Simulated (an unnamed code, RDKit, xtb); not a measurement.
**C2H6O2SSi: ranking a sample of isomers**

Which of a sample of isomers of C2H6O2SSi is the most stable in the gas at 298.15 K, and what are its properties? The sample is small against all isomers, and the most stable one of this formula need not be in it.

The funnel: GFN2-xTB relaxations, single points with a density functional, relaxations at PBE-D3(BJ)/def2-SVP, harmonic vibrations (at GFN2-xTB), and a last energy at a higher level. All values are calculated.

### 1 Candidates

Isomers were taken from a list of plausible structures; this is a sample, not all of them. That gives 6 candidates.

```csv
label,SMILES,spin
c081,O=C(O)CS[SiH3],singlet
c166,CC(=S)O[SiH2]O,singlet
c173,O=COCS[SiH3],singlet
c320,S[SiH]1OCCO1,singlet
c377,COC(=S)O[SiH3],singlet
c650,COC(=O)S[SiH3],singlet
```

Candidates are built by distance geometry, with a force field where one applies, in up to four conformers (letters a to d).

Q: Predict the outcome of this search (final energies at CCSD(T)/def2-SVP + MP2/def2-TZVPP - MP2/def2-SVP).

| quantity | value |
| --- | --- |
| lowest structure found | S[SiH]1OCCO1, singlet |
| next finalist | CC(=S)O[SiH2]O, singlet, 7.3 kcal/mol higher in G |
| share at equilibrium, among the finalists | 100.0 % |

The search ends on `S[SiH]1OCCO1`. The margin of 7.3 kcal/mol over the next finalist is beyond the usual error of the last level; it says nothing of structures that weren't ranked. GFN2-xTB, HF/STO-3G, r2SCAN-D4/def2-SVP, PBE-D3(BJ)/def2-SVP, HF/def2-SVP and MP2/def2-SVP already put its bonding pattern lowest among the structures in one piece. The search is not exhaustive (a finite list of starts, one conformer a finalist), so a lower isomer can't be ruled out. Only 6 drawn patterns were tried, so whole families of isomers are missing, and the result ranks this sample alone.

Hardware: 33 of the runs behind this (inputs of 12 atoms), on 2 threads of Intel Xeon at 2.7 GHz. One program was a development build of the unnamed code.
